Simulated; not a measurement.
**B3Cl2: one candidate structure**

Where does B3Cl2 go from the start given, anti-tetradymite type (R-3m, No. 166)?

Computed with an electronic-structure code (DFT PBE, scalar-relativistic, plane waves, PAW, unless a step's input says otherwise).

**1. The system as given**

It takes space group R-3m (No. 166, trigonal). The conventional cell has a = 3.301 Å, b = 3.301 Å, c = 22.956 Å, α = 90.00°, β = 90.00°, γ = 120.00°. B (site symmetry -3m) is surrounded by 6 Cl at 2.44 Å. B (site symmetry 3m) has 3 Cl at 2.31 Å as nearest neighbours. Around Cl (site symmetry 3m) lie 6 B at 2.31 to 2.44 Å.

As a file:

```xyz
5
Lattice="1.6507 0.9531 7.6521 -1.6507 0.9531 7.6521 0.0000 -1.9061 7.6521" Properties=species:S:1:pos:R:3 pbc="T T T"
B     0.0000    0.0000    0.0000
B     0.0000    0.0000    4.8093
B     0.0000    0.0000   18.1468
Cl    0.0000    0.0000    9.1825
Cl    0.0000    0.0000   13.7737
```

**2. Probe: one point at the start**

Contents of input.yaml:

```yaml
crystal:
  lattice:
    - [1.650747645, 0.9530595972, 7.6520526858]
    - [-1.650747645, 0.9530595972, 7.6520526858]
    - [0.0, -1.9061191944, 7.6520526858]
  atoms:
    - { symbol: B, position: [0.0, 0.0, 0.0] }
    - { symbol: B, position: [0.2095, 0.2095, 0.2095] }
    - { symbol: B, position: [0.7905, 0.7905, 0.7905] }
    - { symbol: Cl, position: [0.4, 0.4, 0.4] }
    - { symbol: Cl, position: [0.6, 0.6, 0.6] }
basis:
  ecutwfc: 420
kpoints:
  mp_grid: { grid: [6, 6, 6] }
hamiltonian:
  xc: pbe
scf:
  occupations: { method: gaussian, width: 0.1 }
  lower_state_search: "off"
output:
  forces: true
  stress: true
  eigenvalues: true
```

The run is started by

```console
$ dft run input.yaml --threads 1 --pin off --max-ram 2560MiB --backend cpu --events-out ev --progress --plain --runs-dir out
```

The program printed, shortened:

```text
[...]
SCF converged after 7 iterations
Free energy (F): -2616.450272 eV
[...]
E sigma→0 (E₀):  -2616.443259 eV
Entropy (-TS):   -0.014027 eV (-2.805 meV/atom)
Fermi energy:    7.061815 eV
[...]
--- Forces (eV/Å), atoms counted from 1 ---
  atom   1  B     -0.00000000     0.00000000    -0.00000000
  atom   2  B     -0.00000000     0.00000000    -1.85097684
  atom   3  B      0.00000000    -0.00000000     1.85097684
  atom   4  Cl     0.00000000     0.00000000    -0.12043998
  atom   5  Cl     0.00000000    -0.00000000     0.12043998
[...]
--- Stress (GPa, compression-positive) ---
       -1.751786       0.000000      -0.000000
        0.000000      -1.751786      -0.000000
       -0.000000      -0.000000      -2.505147
  P = ⅓ Tr σ = -2.0029 GPa (-20.029 kbar)
--- Band table (eV; the first three rows and the last of 32) ---
  k-point 0: bands = ["-11.9857", "-11.5338", "-3.2501", "-0.3493", "1.0017", "2.4303", "2.4303", "2.4578", "2.4578", "6.0313", "6.1122", "8.4926", "8.4926", "8.9398", "9.1160", "9.1160", "9.4692"]
[...]
```

Run time: 2.4 s. Hardware: 1 thread of Intel Xeon at 2.70GHz, shared host; peak memory 0.35 GiB.

Read-out: pressure -2.0 GPa, largest force 1.85 eV/Å, gap on this mesh none (metal). With stress or forces this large, a rough relaxation on a coarse mesh goes ahead of the careful one.

[end of part 1 of 3]
